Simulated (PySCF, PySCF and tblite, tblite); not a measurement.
# C₅H₇BrO: telling isomers apart by computed NMR, part 4 of 4

PySCF and tblite. Atoms count from 0. Earlier steps stand in the parts before.

## Step 14: Boltzmann average, isomer B: properties at KT2/pcSseg-1 in chloroform

The job: settings as JSON, then the geometry in Å.

```
{"job": {"study": "conf", "smiles": "CC(=O)/C=C(/C)Br", "search": {"seed": 4903, "n_embed": 60, "ff_keep": 14, "window": 2.5, "nmax": 6, "temps": [250, 298.15, 350], "t_ref": 298.15, "order": 0.0005}, "level": {"nmr": {"xc": "KT2", "basis": "pcSseg-1", "solvent": "chloroform"}, "sp": {"xc": "PBE0", "basis": "def2-SVP", "solvent": "chloroform"}, "j": {"xc": "B3LYP", "basis": {"default": "6-31G*", "H": "pcJ-1"}, "nuclei": ["H", "F", "P", "Si", "B"]}}, "kind": "conf"}, "charge": 0, "multiplicity": 1}
C     -2.263784    -0.066507     0.144501
C     -1.253393    -0.657272    -0.797022
O     -1.589516    -1.351880    -1.733144
C      0.188207    -0.399687    -0.603220
C      0.893992     0.273316     0.305725
C      2.380125     0.384768     0.279109
Br     0.148708     1.204882     1.791873
H     -2.189914     1.018767     0.156465
H     -3.258500    -0.355806    -0.186472
H     -2.102648    -0.433013     1.156140
H      0.770905    -0.879346    -1.383504
H      2.675950     1.432424     0.215697
H      2.795917    -0.153892    -0.568490
H      2.803273    -0.017227     1.200176
```

Log:

```text
conformer  sym    E(xTB)   E(DFT)   G(298.15 K)  weight  dipole/D
    1     Cs      0.000    0.146    0.038   0.4838    4.672
    2     Cs      1.605    0.000    0.000   0.5162    3.606

mean shielding (ppm) by class
class atoms           250 K   298.15 K      350 K
  0 C  0            151.861    151.861    151.861
  1 C  1             -0.724     -0.725     -0.728
  2 O  2           -251.842   -251.859    -251.91
  3 C  3             59.796     59.792     59.783
  4 C  4             32.506     32.506     32.508
  5 C  5            150.229    150.228    150.226
  6 Br 6           1875.877   1875.872   1875.857
  7 H  7,8,9         29.155     29.155     29.155
  8 H  10            24.876     24.877     24.877
  9 H  11,12,13      28.992     28.992     28.992
```

It took 91 s on 1 thread of Intel Xeon 6975P-C, shared host. This counts the runs that the step sums up.

The search (ETKDG, MMFF94s, GFN2-xTB) embedded 60 structures, kept 2 distinct ones after the force field and 2 after xTB; 2 were carried on (window 2.5 kcal/mol at the search's own energies). Energies: PBE0/def2-SVP in chloroform with D3(BJ).

Conformer by conformer (298 K):

| no. | group | mirror pair | ΔE xTB | ΔE DFT | ΔG | weight (%) | μ (D) | O2–C1–C3–C4 (°) | A, B, C (GHz) |
| --- | --- | --- | --- | --- | --- | --- | --- | --- | --- |
| 1 | Cs | no | 0.00 | 0.15 | 0.04 | 48.4 | 4.67 | 0 | 2.99, 1.17, 0.85 |
| 2 | Cs | no | 1.60 | 0.00 | 0.00 | 51.6 | 3.61 | -178 | 2.88, 1.12, 0.82 |

Energies in kcal/mol. ΔG holds xTB vibrations and rotation, symmetry numbers and mirror pairs.

Weights (%) by temperature:

| no. | 250 K | 298 K | 350 K |
| --- | --- | --- | --- |
| 2 | 51.6 | 51.6 | 51.7 |
| 1 | 48.4 | 48.4 | 48.3 |

Other ways of weighting, at the same temperature:

| scheme | 2 | 1 | mean μ (D) |
| --- | --- | --- | --- |
| DFT free energy | 52 | 48 | 4.12 |
| DFT energy, symmetry counted | 56 | 44 | 4.07 |
| DFT energy alone | 56 | 44 | 4.07 |
| xTB energy, symmetry counted | 6 | 94 | 4.61 |
| xTB free energy | 5 | 95 | 4.62 |
| lowest conformer only | 100 | 0 | 3.61 |
| equal weights | 50 | 50 | 4.14 |

Shifts against references run at the same level (¹H TMS 31.60, ¹³C TMS 186.2 ppm of shielding), by class of atoms, at 298 K:

| atoms | environment | no. 2 | no. 1 | average |
| --- | --- | --- | --- | --- |
| C1 | ketone carbonyl carbon | 188.5 | 185.3 | 186.9 |
| C4 | β carbon of a C=C–C=O unit | 153.0 | 154.5 | 153.7 |
| C3 | α carbon of a C=C–C=O unit | 131.2 | 121.3 | 126.4 |
| C5 | allylic methyl carbon | 37.0 | 34.9 | 36.0 |
| C0 | methyl carbon α to a carbonyl | 34.1 | 34.7 | 34.3 |
| H10 | hydrogen on an α carbon of a C=C–C=O unit | 6.55 | 6.92 | 6.73 |
| H11, H12, H13 | hydrogen on an allylic methyl carbon | 2.66 | 2.56 | 2.61 |
| H7, H8, H9 | hydrogen on a methyl carbon α to a carbonyl | 2.61 | 2.27 | 2.45 |
| O2 | ketone oxygen | -277.4 (σ) | -224.6 (σ) | -251.9 (σ) |
| Br6 | bromine bonded to C | 1869 (σ) | 1884 (σ) | 1876 (σ) |

Couplings (Hz, B3LYP/6-31G*+pcJ-1; one pair named for each class), from conformers that hold 100 % of the weight:

| pair | bonds | no. 2 | no. 1 | average |
| --- | --- | --- | --- | --- |
| H11–H12 | 2 | -16.3 | -16.2 | -16.2 |
| H7–H8 | 2 | -15.3 | -15.3 | -15.3 |
| H10–H11 | 4 | -1.3 | -1.4 | -1.3 |

Effective distances for nuclear Overhauser effects, ⟨r⁻⁶⟩^(−1/6) over all pairs of two classes (Å): H10···H11 2.72; H7···H10 3.03.

## Step 15: Shieldings, isomer A, conformer 1: B3LYP/pcSseg-1

The job: settings as JSON, then the geometry in Å.

```
{"job": {"xc": "B3LYP", "basis": "pcSseg-1", "scf": {"damp": 0.3}, "kind": "nmr", "pop": false}, "charge": 0, "multiplicity": 1}
C     -2.398244     0.121399    -0.210938
C     -0.987807    -0.386649    -0.045406
O     -0.736112    -1.562581     0.098725
C      0.018317     0.690361    -0.078611
C      1.336244     0.519512     0.052411
C      2.080952    -0.741648     0.252847
Br     2.454220     2.079516    -0.023649
H     -2.492657     0.641999    -1.162032
H     -2.630257     0.825521     0.585897
H     -3.098281    -0.708959    -0.179139
H     -0.377269     1.685951    -0.220973
H      2.652485    -0.696597     1.180514
H      1.387455    -1.578219     0.290293
H      2.790277    -0.890077    -0.562105
```

Log:

```text
damping 0.30 in the first 6 cycles
final grid: 117928 points
cycle   1  E = -2843.6779943241  dE = -2.736e-01  |g| = 1.135e+00  |ddm| = 3.548e+00
cycle   2  E = -2843.6066352032  dE =  7.136e-02  |g| = 1.109e+00  |ddm| = 1.900e+00
cycle   3  E = -2843.5423711650  dE =  6.426e-02  |g| = 1.291e+00  |ddm| = 2.117e+00
cycle   4  E = -2843.2795732687  dE =  2.628e-01  |g| = 1.646e+00  |ddm| = 2.900e+00
cycle   5  E = -2843.1838893653  dE =  9.568e-02  |g| = 1.892e+00  |ddm| = 3.242e+00
cycle   6  E = -2833.4864976342  dE =  9.697e+00  |g| = 4.320e+00  |ddm| = 6.490e+00
cycle   7  E = -2727.5618831471  dE =  1.059e+02  |g| = 1.948e+01  |ddm| = 4.226e+01
cycle   8  E = -2791.4549552794  dE = -6.389e+01  |g| = 1.248e+01  |ddm| = 3.238e+01
cycle   9  E = -2818.6595079908  dE = -2.720e+01  |g| = 8.739e+00  |ddm| = 2.156e+01
cycle  10  E = -2834.2036737548  dE = -1.554e+01  |g| = 5.948e+00  |ddm| = 1.716e+01
cycle  11  E = -2835.6307809888  dE = -1.427e+00  |g| = 4.619e+00  |ddm| = 6.542e+00
cycle  12  E = -2841.5795007870  dE = -5.949e+00  |g| = 3.153e+00  |ddm| = 1.472e+01
cycle  13  E = -2843.1581539338  dE = -1.579e+00  |g| = 1.649e+00  |ddm| = 2.155e+00
cycle  14  E = -2843.6760987313  dE = -5.179e-01  |g| = 8.614e-01  |ddm| = 1.294e+00
cycle  15  E = -2843.6138023290  dE =  6.230e-02  |g| = 1.016e+00  |ddm| = 2.010e+00
cycle  16  E = -2843.8443524426  dE = -2.306e-01  |g| = 9.539e-02  |ddm| = 1.112e+00
cycle  17  E = -2843.8465772307  dE = -2.225e-03  |g| = 3.877e-02  |ddm| = 1.755e-01
cycle  18  E = -2843.8467614777  dE = -1.842e-04  |g| = 2.873e-02  |ddm| = 5.034e-02
cycle  19  E = -2843.8469466311  dE = -1.852e-04  |g| = 4.562e-03  |ddm| = 2.536e-02
cycle  20  E = -2843.8469515313  dE = -4.900e-06  |g| = 1.375e-03  |ddm| = 4.953e-03
cycle  21  E = -2843.8469519264  dE = -3.951e-07  |g| = 5.128e-04  |ddm| = 1.320e-03
cycle  22  E = -2843.8469519976  dE = -7.123e-08  |g| = 1.111e-04  |ddm| = 7.616e-04
cycle  23  E = -2843.8469519999  dE = -2.326e-09  |g| = 2.062e-05  |ddm| = 1.524e-04
cycle  24  E = -2843.8469520000  dE = -1.410e-11  |g| = 1.852e-05  |ddm| = 4.821e-05
converged SCF energy = -2843.8469520000

GIAO shielding tensors (ppm)
atom      isotropic    diamagn.    paramagn.     s11        s22        s33       span
  0 C      145.946     251.647    -105.701    122.760    130.690    184.387     61.627
  1 C      -17.042     246.919    -263.961   -106.313    -38.139     93.326    199.639
  2 O     -295.799     403.970    -699.769   -860.031   -377.889    350.524   1210.555
  3 C       48.005     258.816    -210.811    -49.360     75.391    117.985    167.345
  4 C        1.694     255.801    -254.107    -91.722     -0.044     96.849    188.571
  5 C      153.011     246.766     -93.755    131.282    147.155    180.595     49.313
  6 Br    1758.420    3122.733   -1364.313   1208.177   1264.883   2802.201   1594.024
  7 H       29.449      29.653      -0.204     26.446     29.399     32.503      6.057
  8 H       29.448      29.671      -0.222     26.450     29.405     32.491      6.041
  9 H       29.859      28.676       1.183     26.738     28.290     34.548      7.811
 10 H       25.241      33.884      -8.643     20.368     21.854     33.500     13.132
 11 H       29.714      27.885       1.829     25.594     28.916     34.632      9.038
 12 H       26.770      30.507      -3.737     19.733     26.536     34.042     14.309
 13 H       29.705      27.883       1.822     25.609     28.873     34.634      9.025
```

It took 26 s on 1 thread of Intel Xeon 6975P-C, shared host; peak memory 0.97 GiB.

This run: HOMO -7.14 eV, LUMO -2.00 eV; dipole 1.45 D.

## Step 16: Averages, isomer A: properties at B3LYP/pcSseg-1

The job: settings as JSON, then the geometry in Å.

```
{"job": {"study": "conf", "smiles": "CC(=O)/C=C(\\C)Br", "search": {"seed": 4903, "n_embed": 60, "ff_keep": 14, "window": 2.5, "nmax": 6, "temps": [250, 298.15, 350], "t_ref": 298.15, "order": 0.0005}, "level": {"nmr": {"xc": "B3LYP", "basis": "pcSseg-1", "scf": {"damp": 0.3}}, "change": "B3LYP/pcSseg-1; damp 0.3"}, "kind": "conf"}, "charge": 0, "multiplicity": 1}
C     -2.398244     0.121399    -0.210938
C     -0.987807    -0.386649    -0.045406
O     -0.736112    -1.562581     0.098725
C      0.018317     0.690361    -0.078611
C      1.336244     0.519512     0.052411
C      2.080952    -0.741648     0.252847
Br     2.454220     2.079516    -0.023649
H     -2.492657     0.641999    -1.162032
H     -2.630257     0.825521     0.585897
H     -3.098281    -0.708959    -0.179139
H     -0.377269     1.685951    -0.220973
H      2.652485    -0.696597     1.180514
H      1.387455    -1.578219     0.290293
H      2.790277    -0.890077    -0.562105
```

Log:

```text
conformer  sym    E(xTB)   E(DFT)   G(298.15 K)  weight  dipole/D
    1     Cs      0.000    0.000    0.000   1.0000    1.447

mean shielding (ppm) by class
class atoms           250 K   298.15 K      350 K
  0 C  0            145.946    145.946    145.946
  1 C  1            -17.042    -17.042    -17.042
  2 O  2           -295.799   -295.799   -295.799
  3 C  3             48.005     48.005     48.005
  4 C  4              1.694      1.694      1.694
  5 C  5            153.011    153.011    153.011
  6 Br 6            1758.42    1758.42    1758.42
  7 H  7,8,9         29.586     29.586     29.586
  8 H  10            25.241     25.241     25.241
  9 H  11,12,13       28.73      28.73      28.73
```

Run time: 26 s. Hardware: 1 thread of Intel Xeon 6975P-C, shared host. This counts the runs that the step sums up.

Against the first level, at 298 K (shieldings, ppm; largest changes first):

| atoms | KT2/pcSseg-1 in chloroform | B3LYP/pcSseg-1 | change |
| --- | --- | --- | --- |
| O2 | -216.0 | -295.8 | -79.8 |
| Br6 | 1778 | 1758 | -19 |
| C4 | 18.9 | 1.7 | -17.2 |
| C1 | -0.3 | -17.0 | -16.7 |
| C3 | 59.3 | 48.0 | -11.3 |
| C0 | 150.5 | 145.9 | -4.5 |
| C5 | 154.8 | 153.0 | -1.8 |
| H7, H8, H9 | 29.27 | 29.59 | +0.32 |
| H11, H12, H13 | 28.41 | 28.73 | +0.32 |
| H10 | 24.97 | 25.24 | +0.27 |

Weights: from PBE0/def2-SVP in chloroform energies 1: 100 %; from B3LYP/pcSseg-1 energies 1: 100 % (with a dispersion term where the level has one and the same thermal terms, so they don't follow from the SCF energies alone). Times: 51 s and 26 s.

## Step 17: The test of assignment

The job: settings as JSON, then the geometry in Å.

```
{"job": {"study": "set", "relation": "E/Z isomers", "members": [{"smiles": "[CH3:1][C:2](=[O:3])/[CH:4]=[C:5](\\[CH3:6])[Br:7]"}, {"smiles": "[CH3:1][C:2](=[O:3])/[CH:4]=[C:5](/[CH3:6])[Br:7]"}], "charge": 0, "search": {"seed": 4903, "n_embed": 60, "ff_keep": 14, "window": 2.5, "nmax": 6, "temps": [250, 298.15, 350], "t_ref": 298.15, "order": 0.0005}, "level": {"nmr": {"xc": "KT2", "basis": "pcSseg-1", "solvent": "chloroform"}, "sp": {"xc": "PBE0", "basis": "def2-SVP", "solvent": "chloroform"}, "j": {"xc": "B3LYP", "basis": {"default": "6-31G*", "H": "pcJ-1"}, "nuclei": ["H", "F", "P", "Si", "B"]}}, "dp4": {"C": [1.5, 10], "H": [0.12, 10]}, "second_levels": [{"nmr": {"xc": "B3LYP", "basis": "pcSseg-1", "scf": {"damp": 0.3}}, "wide": true, "change": "B3LYP/pcSseg-1; damp 0.3"}], "kind": "set"}, "charge": 0, "multiplicity": 1}
C     -2.398244     0.121399    -0.210938
C     -0.987807    -0.386649    -0.045406
O     -0.736112    -1.562581     0.098725
C      0.018317     0.690361    -0.078611
C      1.336244     0.519512     0.052411
C      2.080952    -0.741648     0.252847
Br     2.454220     2.079516    -0.023649
H     -2.492657     0.641999    -1.162032
H     -2.630257     0.825521     0.585897
H     -3.098281    -0.708959    -0.179139
H     -0.377269     1.685951    -0.220973
H      2.652485    -0.696597     1.180514
H      1.387455    -1.578219     0.290293
H      2.790277    -0.890077    -0.562105
```

Log:

```text
isomer  G rel   conformers  SMILES
A     0.000      1   CC(=O)/C=C(\C)Br
B     2.176      2   CC(=O)/C=C(/C)Br

signals of isomer A at the second level: probabilities [1.0, 0.0]
```

The 2 candidates (E/Z isomers), with energies and dipoles from their ensembles above, at 298 K; shieldings at KT2/pcSseg-1 in chloroform:

| isomer | SMILES | conformers | ΔE | ΔG | μ rms (D) |
| --- | --- | --- | --- | --- | --- |
| A | CC(=O)/C=C(\C)Br | 1 | 0.00 | 0.00 | 1.72 |
| B | CC(=O)/C=C(/C)Br | 2 | 2.36 | 2.18 | 4.16 |

Energies in kcal/mol.

The signals of isomer A, computed at a second level (B3LYP/pcSseg-1), stand in for a spectrum. The test takes 5 C values, 3 H values (hydrogens on carbon alone). Each candidate's shieldings are matched to them by assigned atoms (like hydrogens of one group may swap) by a straight-line fit, or by a shift alone where signals are few or close (slope 1; a small slope inflates the errors), and the errors are weighed by Student-t tails (C: width 1.5 ppm, H: width 0.12 ppm).

| candidate | C slope | C mean error | C largest | H slope | H mean error | H largest | P(C) | P(H) | P(all) |
| --- | --- | --- | --- | --- | --- | --- | --- | --- | --- |
| A | 0.91 | 1.1 | 1.4 | 1.00 | 0.02 | 0.03 | 100.0 | 100.0 | 100.0 |
| B | 0.87 | 6.4 | 11.4 | 1.00 | 0.29 | 0.44 | 0.0 | 0.0 | 0.0 |

Errors in ppm, probabilities in per cent.

## Step 18: What came out

What follows sums up all 4 parts.

| quantity | value |
| --- | --- |
| conformers, isomer A | 1; the first in weight is no. 1 (Cs), 100 % at 298 K |
| root-mean-square dipole, isomer A | 1.72 D |
| averaged ¹³C shifts, isomer A (KT2/pcSseg-1 in chloroform) | 186.5, 167.3, 126.9, 35.8, 31.4 ppm |
| averaged ¹H shifts, isomer A (KT2/pcSseg-1 in chloroform) | 6.64, 3.19, 2.34 ppm |
| conformers, isomer B | 2; the first in weight is no. 2 (Cs), 52 % at 298 K |
| root-mean-square dipole, isomer B | 4.16 D |
| averaged ¹³C shifts, isomer B (KT2/pcSseg-1 in chloroform) | 186.9, 153.7, 126.4, 36.0, 34.3 ppm |
| averaged ¹H shifts, isomer B (KT2/pcSseg-1 in chloroform) | 6.73, 2.61, 2.45 ppm |
| lowest in free energy | isomer A |
| signals of A (B3LYP/pcSseg-1) | best fit A, 100 % |

**Reading.** The search found one conformer for isomer A in the window, so the averages are its own values. Spin-orbit coupling is left out, which matters at and beside the heavy atoms. At 298 K conformer 2 holds 52 % of the ensemble for isomer B (52 % at 250 K, 52 % at 350 K). xTB puts no. 1 lowest, DFT no. 2. Among conformers of isomer B over 5 %, C3 differs by 9.8 ppm, while the average moves by 0.0 ppm from 250 to 350 K. Between KT2/pcSseg-1 in chloroform and B3LYP/pcSseg-1, O2 of isomer A changes most, by 79.8 ppm of raw shielding. The test names the right isomer, A, with 100 %. The stand-in spectrum is computed, so it shares geometries and errors with the candidates; a measured one would test harder.
